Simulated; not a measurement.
# Ti3Nb: energies, forces and stress near the listed structure

How do energy, forces, pressure and gap of Ti3Nb change under further strains and shifts, swapped elements, distortions that keep the symmetry? Each case is one self-consistent run.

Computed with an electronic-structure code (DFT r2SCAN, scalar-relativistic, plane waves, PAW, unless a step's input says otherwise).

## (1) The system as given

Symmetry: Pm-3m, No. 221, cubic system. Conventional cell: a = 4.133 Å, b = 4.133 Å, c = 4.133 Å, α = 90.00°, β = 90.00°, γ = 90.00°. Ti (site symmetry 4/mmm) is surrounded by 8 Ti at 2.92 Å and 4 Nb at 2.92 Å. Nb (site symmetry m-3m) has 12 Ti at 2.92 Å as nearest neighbours.

Coordinates:

```cif
data_structure
_symmetry_space_group_name_H-M 'P 1'
_symmetry_Int_Tables_number 1
_cell_length_a 4.1334
_cell_length_b 4.1334
_cell_length_c 4.1334
_cell_angle_alpha 90.000
_cell_angle_beta 90.000
_cell_angle_gamma 90.000
_cell_volume 70.62
loop_
_atom_site_label
_atom_site_type_symbol
_atom_site_fract_x
_atom_site_fract_y
_atom_site_fract_z
_atom_site_occupancy
Ti1 Ti 0.00000 0.50000 0.50000 1
Ti2 Ti 0.50000 0.00000 0.50000 1
Ti3 Ti 0.50000 0.50000 0.00000 1
Nb1 Nb 0.00000 0.00000 0.00000 1
```

The structure comes from the Materials Project (structure only).

## (2) A distortion that keeps the symmetry

Against the listed cell: strain xx, yy, zz, yz, xz, xy = +4.5, +4.5, +4.5, +0.0, +0.0, +0.0 %.

input.yaml reads:

```yaml
crystal:
  lattice:
    - [4.3210081895, 0.0, 0.0]
    - [0.0, 4.3210081895, 0.0]
    - [0.0, 0.0, 4.3210081895]
  atoms:
    - { symbol: Ti, position: [0.0, 0.5, 0.5] }
    - { symbol: Ti, position: [0.5, 0.0, 0.5] }
    - { symbol: Ti, position: [0.5, 0.5, 0.0] }
    - { symbol: Nb, position: [0.0, 0.0, 0.0] }
basis:
  ecutwfc: 500
kpoints:
  mp_grid: { grid: [10, 10, 10] }
hamiltonian:
  xc: r2scan
scf:
  occupations: { method: gaussian, width: 0.1 }
output:
  forces: true
  stress: true
  eigenvalues: true
  populations: true
```

## (3) A change within a subgroup

Changes to input.yaml since step 2:

```diff
@@ -2,5 +2,5 @@
   lattice:
-    - [4.3210081895, 0.0, 0.0]
-    - [0.0, 4.3210081895, 0.0]
-    - [0.0, 0.0, 4.3210081895]
+    - [4.1314489522, -0.24800598, -0.24800598]
+    - [-0.24800598, 4.1314489522, 0.24800598]
+    - [-0.24800598, 0.24800598, 4.1314489522]
   atoms:
@@ -13,3 +13,3 @@
 kpoints:
-  mp_grid: { grid: [10, 10, 10] }
+  mp_grid: { grid: [9, 9, 9] }
 hamiltonian:
@@ -22,2 +22 @@
   eigenvalues: true
-  populations: true
```

## (4) Substitution of an element, cell strained: Nb → Pd, first probe

input.yaml reads:

```yaml
crystal:
  lattice:
    - [3.9765192827, 0.0, 0.0]
    - [0.0, 3.9765192827, 0.0]
    - [0.0, 0.0, 3.9765192827]
  atoms:
    - { symbol: Ti, position: [0.0, 0.5, 0.5] }
    - { symbol: Ti, position: [0.5, 0.0, 0.5] }
    - { symbol: Ti, position: [0.5, 0.5, 0.0] }
    - { symbol: Pd, position: [0.0, 0.0, 0.0] }
basis:
  ecutwfc: 500
kpoints:
  mp_grid: { grid: [4, 4, 4] }
hamiltonian:
  xc: r2scan
scf:
  occupations: { method: gaussian, width: 0.1 }
output:
  forces: true
  stress: true
  eigenvalues: true
```

## (5) Substitution of an element, cell strained: Nb → Pd

Changes to input.yaml since step 4:

```diff
@@ -13,3 +13,3 @@
 kpoints:
-  mp_grid: { grid: [4, 4, 4] }
+  mp_grid: { grid: [10, 10, 10] }
 hamiltonian:
```

## (6) Substitution of an element, cell strained: Nb → Ta, first probe

input.yaml reads:

```yaml
crystal:
  lattice:
    - [4.3248374173, 0.0, 0.0]
    - [0.0, 4.3248374173, 0.0]
    - [0.0, 0.0, 4.3248374173]
  atoms:
    - { symbol: Ti, position: [0.0, 0.5, 0.5] }
    - { symbol: Ti, position: [0.5, 0.0, 0.5] }
    - { symbol: Ti, position: [0.5, 0.5, 0.0] }
    - { symbol: Ta, position: [0.0, 0.0, 0.0] }
basis:
  ecutwfc: 500
kpoints:
  mp_grid: { grid: [4, 4, 4] }
hamiltonian:
  xc: r2scan
scf:
  occupations: { method: gaussian, width: 0.1 }
output:
  forces: true
  stress: true
  eigenvalues: true
```

## (7) One element swapped, cell strained: Nb → Ta

Changes to input.yaml since step 6:

```diff
@@ -13,3 +13,3 @@
 kpoints:
-  mp_grid: { grid: [4, 4, 4] }
+  mp_grid: { grid: [10, 10, 10] }
 hamiltonian:
```

**Question.** What will these runs give? Wanted: for each run, case; energy; pressure; largest force.

**Answer**, as computed:

| step | case | energy (meV/atom) | pressure (GPa) | largest force (eV/Å) | gap on the mesh (eV) |
| --- | --- | --- | --- | --- | --- |
|  | listed cell, run earlier | 0 | -0.6 | 0.00 | 0.00 |
| 2 | a distortion that keeps the symmetry | +123.9 | -13.8 | 0.00 | 0.00 |
| 3 | a change within a subgroup | +106.2* | 0.2 | 0.00 | 0.00 |
| 5 | substitution of an element, cell strained: Nb → Pd | n/a | 5.0 | 0.00 | 0.00 |
| 7 | one element swapped, cell strained: Nb → Ta | n/a | -14.7 | 0.00 | 0.00 |

Energies are counted from the listed cell, with the smearing taken to zero; a star marks another k mesh, which can shift energies by itself, so starred rows don't rank against the others. Other atoms or functionals have another zero of energy (n/a). A gap of 0.00 means none on the mesh at this level.

**Reading.** The listed cell carries -0.6 GPa and forces up to 0.00 eV/Å at this level, so it is close to this functional's equilibrium. No comparable point lies below the listed cell. The costliest is step 2, at 124 meV/atom. The distorted cells of the listed formula and level show no gap on the mesh. The runs treat Ta without spin-orbit coupling.

Run times: 7 timed runs behind this (r2SCAN single point; inputs of 4 atoms) needed 3.9 to 18 s of wall time each (median 14 s), on one thread (processor not recorded). The program was a development build.
